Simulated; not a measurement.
# Mg5CdO6: a closer look at a trial structure, part 3 of 4

Aim: for this structure of Mg5CdO6, compute bands, density of states and charges, tighten the relaxation and test it by its phonons.

DFT PBE, scalar-relativistic, plane waves, PAW. The steps go on from the part before.

## Step 5: Relaxing to 0.001 eV/Å, on the response runs' mesh and smearing

Contents of input.yaml:

```yaml
crystal:
  lattice:
    - [3.096627658, 0.0, 0.0]
    - [0.0, 3.096627658, 0.0]
    - [0.0, 0.0, 13.1208849557]
  atoms:
    - { symbol: Mg, position: [0.0, 0.0, 0.0] }
    - { symbol: Mg, position: [0.5, 0.5, 0.1587653719] }
    - { symbol: Mg, position: [0.0, 0.0, 0.3200282263] }
    - { symbol: Mg, position: [0.0, 0.0, 0.6799717737] }
    - { symbol: Mg, position: [0.5, 0.5, 0.8412346281] }
    - { symbol: Cd, position: [0.5, 0.5, 0.5] }
    - { symbol: O, position: [0.0, 0.0, 0.1593713479] }
    - { symbol: O, position: [0.5, 0.5, 0.3171829989] }
    - { symbol: O, position: [0.0, 0.0, 0.5] }
    - { symbol: O, position: [0.5, 0.5, 0.6828170011] }
    - { symbol: O, position: [0.0, 0.0, 0.8406286521] }
    - { symbol: O, position: [0.5, 0.5, 0.0] }
basis:
  ecutwfc: 420
kpoints:
  mp_grid: { grid: [10, 10, 2] }
hamiltonian:
  xc: pbe
scf:
  occupations: { method: fixed }
output:
  forces: true
  stress: true
  eigenvalues: true
relax:
  adjacent_minimum: "off"
  f_tol: 0.001
  max_steps: 60
  cell: { stress_tol: 0.01 }
```

Command:

```bash
$ dft run input.yaml --threads 1 --pin off --max-ram 2560MiB --backend cpu --events-out ev --progress --plain --runs-dir out
```

What it wrote:

```text
Warning: RAYON_NUM_THREADS=1 ignored (pool sized by the plan → 1); use --threads N
Engine: dft, x86_64-unknown-linux-gnu
Pseudopotentials: kind: paw
Pseudopotential: Mg, paw, valence charge 10, recommended cutoff 420 eV (normal), Mg.paw
Pseudopotential: Cd, paw, valence charge 20, recommended cutoff 420 eV (normal), Cd.paw
Pseudopotential: O, paw, valence charge 6, recommended cutoff 420 eV (normal), O.paw
Functional definition: PBE
  parameter kappa = 0.804
  parameter beta = 0.06672455060314922
  exchange = pbe_x(kappa = kappa, mu = beta*pi^2/3)
  correlation = pbe_c(beta = beta)
Crystal: 12 atoms, lattice volume = 125.818 Å³
Basis set: ecut = 420 eV, 2475 PW (Γ), exchange–correlation on 48×48×180 points (8 copies of the dense FFT grid, shifted against one another)
Bands: 65, of which v1, the nominal top of the filled ones, is band 53 counted from 1 (52 counted from 0)
Symmetry: 16 space group operations
Space group: P4/mmm (ITA 123), of the structure as read, at distance tolerance 5.0e-5 Å
k-points: 42 of 200
Non-local potential: Mg, projectors of the file, l = 0: 3, l = 1: 2, l = 2: 1
Non-local potential: Cd, projectors of the file, l = 0: 3, l = 1: 2, l = 2: 2, l = 3: 1
Non-local potential: O, projectors of the file, l = 0: 2, l = 1: 2, l = 2: 1
PAW form: soft (Blöchl's): semilocal exchange-correlation on the pseudo side does not see the compensation charge
PAW one-centre angular grid: Mg, 110 points (default); XC on 64 Gauss nodes
PAW one-centre angular grid: Cd, 590 points (default); XC on 64 Gauss nodes
PAW one-centre angular grid: O, 110 points (default); XC on 64 Gauss nodes
Initial density: superposition of atomic densities (neutral atoms: chi_scale 0, normalization atom), corrected by the library's trained network
Initial wavefunctions: pseudopotential atomic-orbital guess
Functional: x = pbe(κ = 0.804, μ = 0.2195149727645171), c = pbe(β = 0.06672455060314922)
SCF iter   1: F=—  HF=-21291.336327 eV  |F-HF|=—  |Δ(HF+E_count)|=         —  Δρ=1.47e-3  dr2=5.34e-3  ethr=1.77e-3  ⟨swp⟩=4.8  Hψ=8415  notcnv=0  defer=408
preconditioner: auto → Resta (q_TF=auto, 2.651 Å⁻¹)  ε∞=3.9  [insulator: Δε(μ)=1.479 eV  Ē_g=14.812 eV  n_scr=38 (ndim 8)  ℏωp=25.2 eV  f_vac=0.000  ε∞_Penn≈3.9]
SCF iter   2: F=—  HF=-21291.336215 eV  |F-HF|=—  |Δ(HF+E_count)|=   1.13e-4  Δρ=6.48e-4  dr2=9.21e-4  ethr=5.04e-6  ⟨swp⟩=2.9  Hψ=4637  notcnv=0  defer=420
SCF iter   3: F=—  HF=-21291.336187 eV  |F-HF|=—  |Δ(HF+E_count)|=   2.78e-5  Δρ=2.60e-4  dr2=2.67e-4  ethr=8.69e-7  ⟨swp⟩=2.0  Hψ=3740  notcnv=0  defer=418
SCF iter   4: F=—  HF=-21291.336164 eV  |F-HF|=—  |Δ(HF+E_count)|=   2.30e-5  Δρ=8.86e-5  dr2=1.08e-5  ethr=2.52e-7  ⟨swp⟩=2.0  Hψ=3228  notcnv=0  defer=403
SCF iter   5: F=—  HF=-21291.336158 eV  |F-HF|=—  |Δ(HF+E_count)|=   5.42e-6  Δρ=4.53e-5  dr2=2.13e-6  ethr=1.02e-8  ⟨swp⟩=2.0  Hψ=4660  notcnv=0  defer=322
SCF iter   6: F=—  HF=-21291.336158 eV  |F-HF|=—  |Δ(HF+E_count)|=   9.03e-9  Δρ=1.52e-5  dr2=2.45e-7  ethr=2.00e-9  ⟨swp⟩=2.0  Hψ=3571  notcnv=0  defer=322
SCF iter   7: F=-21291.336158 eV  HF=-21291.336158 eV  |F-HF|=2.27e-9  |Δ(HF+E_count)|=   8.36e-9  Δρ=4.42e-6  dr2=1.58e-8  ethr=9.43e-11  ⟨swp⟩=11.8  Hψ=13489  notcnv=0
SCF 1 converged in 7 iterations: F = -21291.336158 eV  dr2 = 1.58e-8
relax step   1: F+E_penalty+E_count = -21291.33615833 eV  Δ(F+E_penalty+E_count) = +0.000e0 eV  max|allowed force component| = 4.773e-3 eV/Å  Δτ_max = 0.0000 Å  P = +0.019 GPa  Ω = 125.818 Å³  (7 SCF iters, dr2 threshold 1.00e-7 eV, accepted)
Crystal: 12 atoms, lattice volume = 125.819 Å³
Initial density: handed on by an earlier stage of this run
Initial wavefunctions: those handed on with the density
iter 1 solved again at ethr=1.61e-9 eV; its pass at ethr=3.10e-3 eV (dr2=1.71e-6 eV) is discarded
SCF iter   1: F=—  HF=-21291.336155 eV  |F-HF|=—  |Δ(HF+E_count)|=         —  Δρ=5.27e-5  dr2=1.69e-6  ethr=1.61e-9  ⟨swp⟩=2.0  Hψ=8354  notcnv=0  defer=219
preconditioner: auto → Resta (q_TF=auto, 2.651 Å⁻¹)  ε∞=3.9  [insulator: Δε(μ)=1.411 eV  Ē_g=14.786 eV  n_scr=38 (ndim 8)  ℏωp=25.2 eV  f_vac=0.000  ε∞_Penn≈3.9]
SCF iter   2: F=—  HF=-21291.336159 eV  |F-HF|=—  |Δ(HF+E_count)|=   4.21e-6  Δρ=2.84e-5  dr2=4.98e-7  ethr=1.59e-9  ⟨swp⟩=2.0  Hψ=4640  notcnv=0  defer=219
SCF iter   3: F=—  HF=-21291.336159 eV  |F-HF|=—  |Δ(HF+E_count)|=   4.58e-8  Δρ=1.15e-5  dr2=1.16e-7  ethr=4.70e-10  ⟨swp⟩=2.0  Hψ=4298  notcnv=0  defer=219
SCF iter   4: F=—  HF=-21291.336159 eV  |F-HF|=—  |Δ(HF+E_count)|=   2.18e-8  Δρ=2.72e-6  dr2=5.60e-9  ethr=1.10e-10  ⟨swp⟩=2.0  Hψ=3668  notcnv=0  defer=219
SCF iter   5: F=-21291.336159 eV  HF=-21291.336159 eV  |F-HF|=9.35e-10  |Δ(HF+E_count)|=   1.54e-9  Δρ=1.54e-6  dr2=1.33e-9  ethr=5.09e-12  ⟨swp⟩=6.9  Hψ=10578  notcnv=0
SCF 2 converged in 5 iterations: F = -21291.336159 eV  dr2 = 1.33e-9
relax step   2: F+E_penalty+E_count = -21291.33615939 eV  Δ(F+E_penalty+E_count) = -1.067e-6 eV  max|allowed force component| = 2.699e-3 eV/Å  Δτ_max = 0.0005 Å  P = +0.014 GPa  Ω = 125.819 Å³  energy of the carried Pulay correction = -6.432e-6 eV  (5 SCF iters, dr2 threshold 5.39e-9 eV, accepted)
Crystal: 12 atoms, lattice volume = 125.829 Å³
iter 1 solved again at ethr=6.00e-9 eV; its pass at ethr=3.10e-3 eV (dr2=6.36e-6 eV) is discarded
SCF iter   1: F=—  HF=-21291.336122 eV  |F-HF|=—  |Δ(HF+E_count)|=         —  Δρ=1.00e-4  dr2=6.30e-6  ethr=6.00e-9  ⟨swp⟩=2.0  Hψ=8344  notcnv=0  defer=274
preconditioner: auto → Resta (q_TF=auto, 2.651 Å⁻¹)  ε∞=3.9  [insulator: Δε(μ)=1.413 eV  Ē_g=14.786 eV  n_scr=38 (ndim 8)  ℏωp=25.2 eV  f_vac=0.000  ε∞_Penn≈3.9]
SCF iter   2: F=—  HF=-21291.336130 eV  |F-HF|=—  |Δ(HF+E_count)|=   8.24e-6  Δρ=5.34e-5  dr2=1.80e-6  ethr=5.94e-9  ⟨swp⟩=2.0  Hψ=4627  notcnv=0  defer=277
SCF iter   3: F=—  HF=-21291.336130 eV  |F-HF|=—  |Δ(HF+E_count)|=   6.90e-8  Δρ=1.66e-5  dr2=2.51e-7  ethr=1.69e-9  ⟨swp⟩=2.0  Hψ=4286  notcnv=0  defer=277
SCF iter   4: F=—  HF=-21291.336130 eV  |F-HF|=—  |Δ(HF+E_count)|=   4.07e-8  Δρ=4.44e-6  dr2=1.33e-8  ethr=2.37e-10  ⟨swp⟩=2.2  Hψ=3648  notcnv=0  defer=277
SCF iter   5: F=-21291.336130 eV  HF=-21291.336130 eV  |F-HF|=2.20e-9  |Δ(HF+E_count)|=   6.44e-9  Δρ=2.29e-6  dr2=3.32e-9  ethr=3.25e-12  ⟨swp⟩=7.5  Hψ=12219  notcnv=0
SCF 3 converged in 5 iterations: F = -21291.336130 eV  dr2 = 3.32e-9
relax step   3: F+E_penalty+E_count = -21291.33613040 eV  Δ(F+E_penalty+E_count) = +2.900e-5 eV  max|allowed force component| = 6.929e-4 eV/Å  Δτ_max = 0.0008 Å  P = -0.003 GPa  Ω = 125.829 Å³  energy of the carried Pulay correction = -4.130e-5 eV  (5 SCF iters, dr2 threshold 3.45e-9 eV, accepted)
Initial wavefunctions: pseudopotential atomic-orbital guess (no wavefunctions were taken with the density)
iter 1 solved again at ethr=1.93e-8 eV; its pass at ethr=3.10e-3 eV (dr2=2.05e-5 eV) is discarded
SCF iter   1: F=—  HF=-21291.336176 eV  |F-HF|=—  |Δ(HF+E_count)|=         —  Δρ=1.76e-5  dr2=1.62e-7  ethr=1.93e-8  ⟨swp⟩=4.0  Hψ=16573  notcnv=0  defer=419
preconditioner: auto → Resta (q_TF=auto, 2.651 Å⁻¹)  ε∞=3.9  [insulator: Δε(μ)=1.412 eV  Ē_g=14.797 eV  n_scr=38 (ndim 8)  ℏωp=25.2 eV  f_vac=0.000  ε∞_Penn≈3.9]
SCF iter   2: F=—  HF=-21291.336190 eV  |F-HF|=—  |Δ(HF+E_count)|=   1.44e-5  Δρ=9.47e-6  dr2=6.84e-8  ethr=1.52e-10  ⟨swp⟩=3.0  Hψ=6506  notcnv=0  defer=400
SCF iter   3: F=—  HF=-21291.336190 eV  |F-HF|=—  |Δ(HF+E_count)|=   3.09e-9  Δρ=4.55e-6  dr2=1.15e-8  ethr=6.45e-11  ⟨swp⟩=2.0  Hψ=3478  notcnv=0  defer=400
SCF iter   4: F=—  HF=-21291.336190 eV  |F-HF|=—  |Δ(HF+E_count)|=   4.83e-9  Δρ=2.59e-6  dr2=3.27e-9  ethr=1.08e-11  ⟨swp⟩=2.4  Hψ=3621  notcnv=0  defer=400
SCF iter   5: F=—  HF=-21291.336190 eV  |F-HF|=—  |Δ(HF+E_count)|=   3.79e-9  Δρ=9.00e-7  dr2=4.49e-10  ethr=3.08e-12  ⟨swp⟩=2.0  Hψ=3916  notcnv=0  defer=400
SCF iter   6: F=—  HF=-21291.336190 eV  |F-HF|=—  |Δ(HF+E_count)|=  4.18e-10  Δρ=3.51e-7  dr2=8.59e-11  ethr=1.00e-12  ⟨swp⟩=2.0  Hψ=2988  notcnv=0  defer=400
SCF iter   7: F=—  HF=-21291.336190 eV  |F-HF|=—  |Δ(HF+E_count)|=  5.46e-11  Δρ=1.56e-7  dr2=1.71e-11  ethr=1.00e-12  ⟨swp⟩=1.0  Hψ=2449  notcnv=0  defer=400
SCF iter   8: F=-21291.336190 eV  HF=-21291.336190 eV  |F-HF|=7.28e-12  |Δ(HF+E_count)|=    0.00e0  Δρ=8.51e-8  dr2=4.15e-12  ethr=1.00e-12  ⟨swp⟩=12.8  Hψ=15650  notcnv=0
SCF 4 converged in 8 iterations: F = -21291.336190 eV  dr2 = 4.15e-12
relax step   4: F+E_penalty+E_count = -21291.33619049 eV  Δ(F+E_penalty+E_count) = -6.009e-5 eV  max|allowed force component| = 7.152e-4 eV/Å  Δτ_max = 0.0000 Å  P = -0.002 GPa  Ω = 125.829 Å³  stress off target by 3.32e-3 GPa  SCF on the basis re-selected at this cell (its energy is not comparable with the rows above)  (8 SCF iters)
basis re-selected at this cell: Δ(F+E_penalty+E_count) = -6.009e-5 eV, ΔP = +0.001 GPa vs the last step (what re-selecting the basis moved, of the pressure what is left beyond the Pulay correction that the steps carried, after the strain that the cell walked since its last selection, with what the two solves' SCF thresholds leave and, on support functions, any second-order correction that the steps lacked; it is no measure of the basis error at this ecutwfc). This SCF's stress stands 3.32e-3 GPa from its target on what of the cell is left free (relax.cell.stress_tol is 1.00e-2 GPa) and its largest allowed force component is 7.15e-4 eV/Å (relax.f_tol is 1.00e-3 eV/Å): within both
SCF converged after 8 iterations
Free energy (F): -21291.336190 eV
Harris-Foulkes:  -21291.336190 eV  (|F-HF|=7.28e-12)
Internal energy: -21291.336190 eV  (E = F + TS)
E sigma→0 (E₀):  -21291.336190 eV
Fermi energy:    9.699975 eV
--- Per-component energies (eV) ---
  E_band       = -1899.343414
  E_kinetic    = 1952.139890
  E_local      = -11963.722030  (includes V_loc(G=0)·N_el)
  E_nonlocal   = 797.933827
  E_hartree    = 4598.401133
  E_xc         = -774.370833
  E_vxc        = -987.007115  (∫ρ·V_xc dr)
  E_paw        = -6494.957546  (= ΣΔE_a)
  E_vpaw       = -895.504828  (= ΣTr[D̂ρ^β])
  E_aug_tail   = 0.014579  (compensation charges beyond the density's cutoff)
  E_ewald      = -9406.775210
  E_smearing   = -0.000000  (= −TS)
  E_closure    = -0.000000  (closes the sum)
  Σ components = -21291.336190   (vs F -21291.336190, Δ=0.00e0)
--- Forces (eV/Å), atoms counted from 1 ---
  atom   1  Mg     0.00000000     0.00000000     0.00000000
  atom   2  Mg     0.00000000     0.00000000     0.00019084
  atom   3  Mg     0.00000000     0.00000000    -0.00055221
  atom   4  Mg     0.00000000     0.00000000     0.00055221
  atom   5  Mg     0.00000000     0.00000000    -0.00019084
  atom   6  Cd     0.00000000    -0.00000000     0.00000000
  atom   7  O      0.00000000     0.00000000    -0.00066806
  atom   8  O      0.00000000     0.00000000     0.00071520
  atom   9  O      0.00000000     0.00000000     0.00000000
  atom  10  O      0.00000000     0.00000000    -0.00071520
  atom  11  O      0.00000000     0.00000000     0.00066806
  atom  12  O     -0.00000000    -0.00000000     0.00000000
  max |Σ_I F_I| component: 1.08e-19 eV/Å
--- Stress (GPa, compression-positive) ---
       -0.003323       0.000000       0.000000
        0.000000      -0.003323       0.000000
        0.000000       0.000000       0.000910
  P = ⅓ Tr σ = -0.0019 GPa (-0.019 kbar)
--- Band table (eV; the first three rows and the last of 42) ---
  k-point 0: bands = ["-91.1289", "-64.5873", "-64.5873", "-64.1636", "-64.1089", "-64.1087", "-52.2790", "-52.2162", "-52.2162", "-31.3564", "-31.3562", "-31.3268", "-31.3268", "-31.3268", "-31.3268", "-30.9202", "-30.9202", "-30.9141", "-30.8631", "-30.8631", "-30.8617", "-30.8617", "-30.8556", "-30.8475", "-8.7380", "-8.3910", "-8.1779", "-7.7958", "-7.4408", "-7.1898", "1.9406", "2.5764", "2.8502", "2.8502", "3.0130", "4.5236", "5.0507", "5.5243", "6.6790", "6.7944", "6.7944", "6.8939", "7.1378", "7.1378", "7.3447", "7.3447", "7.6901", "7.6901", "8.0644", "8.0644", "8.1751", "8.3336", "8.3336", "11.1122", "13.5173", "13.8557", "15.6899", "16.4041", "17.3497", "17.3554", "18.0021", "19.0362", "19.3130", "20.5717", "21.0046"]
  k-point 1: bands = ["-91.1289", "-64.5873", "-64.5873", "-64.1636", "-64.1089", "-64.1087", "-52.2790", "-52.2162", "-52.2162", "-31.3564", "-31.3562", "-31.3268", "-31.3268", "-31.3268", "-31.3268", "-30.9202", "-30.9202", "-30.9141", "-30.8631", "-30.8631", "-30.8617", "-30.8617", "-30.8556", "-30.8475", "-8.7298", "-8.4336", "-8.1116", "-7.8391", "-7.4272", "-7.1919", "1.9406", "2.5769", "2.8502", "2.8502", "3.0130", "4.5545", "4.9351", "5.7741", "6.1884", "6.7991", "6.7991", "7.1085", "7.1085", "7.3896", "7.3896", "7.6072", "7.6639", "7.6639", "7.7281", "8.0697", "8.0697", "8.3338", "8.3338", "11.3262", "12.8799", "14.8107", "15.0808", "16.5078", "17.3514", "17.4034", "18.0102", "19.0461", "19.2261", "20.4845", "20.7936"]
  k-point 2: bands = ["-91.1288", "-64.5871", "-64.5871", "-64.1634", "-64.1088", "-64.1086", "-52.2788", "-52.2185", "-52.2159", "-31.3562", "-31.3560", "-31.3295", "-31.3295", "-31.3265", "-31.3265", "-30.9234", "-30.9197", "-30.9140", "-30.8652", "-30.8647", "-30.8628", "-30.8615", "-30.8546", "-30.8476", "-8.6749", "-8.3342", "-8.1266", "-7.7618", "-7.4194", "-7.1829", "1.9529", "2.5630", "2.7046", "2.8033", "2.8559", "4.6819", "5.0765", "5.3481", "6.2187", "6.5069", "6.7741", "7.0243", "7.1854", "7.2101", "7.2291", "7.3693", "7.7275", "7.7588", "7.9438", "8.0447", "8.0558", "8.1805", "8.3124", "11.5415", "13.7865", "14.0566", "15.9143", "16.5033", "17.4306", "17.7127", "18.2018", "19.0885", "19.3354", "20.4560", "20.8293"]
  k-point 41: bands = ["-91.1266", "-64.5841", "-64.5841", "-64.1602", "-64.1057", "-64.1057", "-52.2755", "-52.2377", "-52.2377", "-31.3514", "-31.3512", "-31.3495", "-31.3495", "-31.3495", "-31.3495", "-30.9450", "-30.9450", "-30.9023", "-30.8862", "-30.8862", "-30.8831", "-30.8831", "-30.8510", "-30.8499", "-8.1362", "-7.2426", "-7.2333", "-7.1791", "-7.1664", "-7.1308", "2.3539", "2.3539", "2.7626", "3.4467", "3.9476", "4.5567", "4.5567", "4.7264", "4.7264", "5.3871", "5.3871", "5.7998", "5.7998", "6.5623", "6.6386", "6.6386", "6.7444", "6.8131", "6.9106", "6.9659", "7.1358", "7.1358", "7.2961", "14.7587", "17.0184", "17.6692", "17.7233", "17.7233", "18.0594", "18.4581", "18.4581", "18.6120", "18.6120", "19.1108", "19.4434"]
--- Relaxed structure (3 steps of the walk, 3 accepted, 1 SCFs on fresh bases) ---
  F+E_penalty+E_count = -21291.33619049 eV   max|allowed force component| = 7.152e-4 eV/Å   (the final SCF, on the basis selected at the relaxed cell)
  cell:  # Å, volume = 125.8289 Å³
    - [3.0966626768796126, 2.3245870367925077e-37, 0.0]
    - [2.3245870367925077e-37, 3.0966626768796126, 0.0]
    - [0.0, 0.0, 13.12177843149696]
  atoms:
    - { symbol: Mg, position: [-6.603539743743831e-39, -7.908430830830934e-40, 1.7214955650001453e-21] }
    - { symbol: Mg, position: [0.5, 0.5, 0.15883465055758003] }
    - { symbol: Mg, position: [3.135692824424465e-38, -4.5868898818819415e-39, 0.3201161354022716] }
    - { symbol: Mg, position: [1.6172741049049257e-38, -8.38293668068079e-39, 0.6798838645977284] }
    - { symbol: Mg, position: [0.5, 0.5, 0.8411653494424202] }
    - { symbol: Cd, position: [0.5, 0.5, 0.5] }
    - { symbol: O, position: [-2.807492944944982e-39, 3.005203715715755e-39, 0.15943924241504662] }
    - { symbol: O, position: [0.5, 0.5, 0.31726468351485887] }
    - { symbol: O, position: [8.580647451451563e-39, 1.0597297313313452e-38, 0.5] }
    - { symbol: O, position: [0.5, 0.5, 0.682735316485141] }
    - { symbol: O, position: [-2.332987095095126e-39, -4.5868898818819415e-39, 0.8405607575849532] }
    - { symbol: O, position: [0.5, 0.5, 1.7214955650001453e-21] }
```

It took 52 s on 1 thread of Intel Xeon 6975P-C (Granite Rapids), shared host; peak memory 0.58 GiB.

The steps of the relaxation:

```csv
step,energy from step 1 (eV/cell),largest force component (eV/Å),pressure (GPa),volume (Å³)
1,0.0000,0.0048,0.02,125.82
2,0.0000,0.0027,0.01,125.82
3,0.0000,0.0007,0.00,125.83
4,0.0000,0.0007,0.00,125.83
```

Step 1 is the start. Step 4 repeats the geometry before it on a plane-wave basis chosen anew for that cell, so its energy need not be comparable with the rows above.

|  | before | after | change |
| --- | --- | --- | --- |
| a (Å) | 3.097 | 3.097 | 0.0 % |
| b (Å) | 3.097 | 3.097 | 0.0 % |
| c (Å) | 13.121 | 13.122 | 0.0 % |
| volume (Å³/atom) | 10.48 | 10.49 | 0.0 % |
| shortest distance (Å) | 2.079 | 2.079 | 0.0 % |
| space group (0.01 Å) | P4/mmm | P4/mmm | same |

The run keeps the 16 symmetry operations of the start, so it could not have lowered the symmetry.

## Step 6: Changed: ecutwfc 200 eV, mp_grid.grid [5, 5, 1]

Contents of input.yaml:

```yaml
crystal:
  lattice:
    - [3.0966626769, 0.0, 0.0]
    - [0.0, 3.0966626769, 0.0]
    - [0.0, 0.0, 13.1217784315]
  atoms:
    - { symbol: Mg, position: [0.0, 0.0, 0.0] }
    - { symbol: Mg, position: [0.5, 0.5, 0.1588346506] }
    - { symbol: Mg, position: [0.0, 0.0, 0.3201161354] }
    - { symbol: Mg, position: [0.0, 0.0, 0.6798838646] }
    - { symbol: Mg, position: [0.5, 0.5, 0.8411653494] }
    - { symbol: Cd, position: [0.5, 0.5, 0.5] }
    - { symbol: O, position: [0.0, 0.0, 0.1594392424] }
    - { symbol: O, position: [0.5, 0.5, 0.3172646835] }
    - { symbol: O, position: [0.0, 0.0, 0.5] }
    - { symbol: O, position: [0.5, 0.5, 0.6827353165] }
    - { symbol: O, position: [0.0, 0.0, 0.8405607576] }
    - { symbol: O, position: [0.5, 0.5, 0.0] }
basis:
  ecutwfc: "200 eV"
kpoints:
  mp_grid: { grid: [5, 5, 1] }
hamiltonian:
  xc: pbe
scf:
  occupations: { method: fixed }
output:
  forces: true
  eigenvalues: true
  stress: true
```

Command:

```bash
$ dft run input.yaml --threads 1 --pin off --max-ram 2560MiB --backend cpu --events-out ev --progress --plain --runs-dir out
```

What it wrote, shortened:

```text
Warning: basis.ecutwfc = 200 eV is below the records' recommended 420 eV, and the density's cutoff is lower with it unless basis.ecutrho_ratio is high enough to keep the records' density cutoff: compare with a run at a higher cutoff
Warning: RAYON_NUM_THREADS=1 ignored (pool sized by the plan → 1); use --threads N
[...]
[... 3 set-up lines as earlier in the session ...]
[...]
  atom   2  Mg    -0.00000000     0.00000000    -0.06926600
  atom   3  Mg     0.00000000     0.00000000    -0.09622638
  atom   4  Mg     0.00000000     0.00000000     0.09622638
  atom   5  Mg    -0.00000000     0.00000000     0.06926600
  atom   6  Cd     0.00000000     0.00000000     0.00000000
  atom   7  O      0.00000000     0.00000000    -0.08416991
  atom   8  O      0.00000000     0.00000000     0.66100183
[...]
--- Stress (GPa, compression-positive) ---
       -4.134764       0.000000       0.000000
        0.000000      -4.134764       0.000000
        0.000000       0.000000     -12.138027
  P = ⅓ Tr σ = -6.8025 GPa (-68.025 kbar)
--- Band table (eV; the first three rows and the last of 6) ---
[...]
```

Wall time 0.83 s (1 thread of Intel Xeon 6975P-C (Granite Rapids), shared host); peak memory 0.33 GiB.

| run | ending | energy change | pressure (GPa) | gap (eV) | force (eV/Å) | cycles | time |
| --- | --- | --- | --- | --- | --- | --- | --- |
| step 5 | converged | 0 | 0.0 | 1.41 | 0.00 | 25 | 52 s |
| variant | converged | +4.84 eV/atom | -6.8 | 1.60 | 0.66 | 10 | 0.83 s |

Changing the cutoff and k-point mesh moves the energy by +4.84 eV/atom, and the pressure goes from 0.0 to -6.8 GPa, the gap on the mesh goes from 1.41 to 1.60 eV and the largest force goes from 0.00 to 0.66 eV/Å. More than one kind of setting changed, and this run alone doesn't tell their shares apart. A gap read on a mesh depends on which points the mesh holds, and a coarse mesh shifts the density too. The log warns that the cutoff is under what these potentials recommend, so the shift holds truncation error. The variant is not converged in its settings.

(Continued in part 4 of 4.)
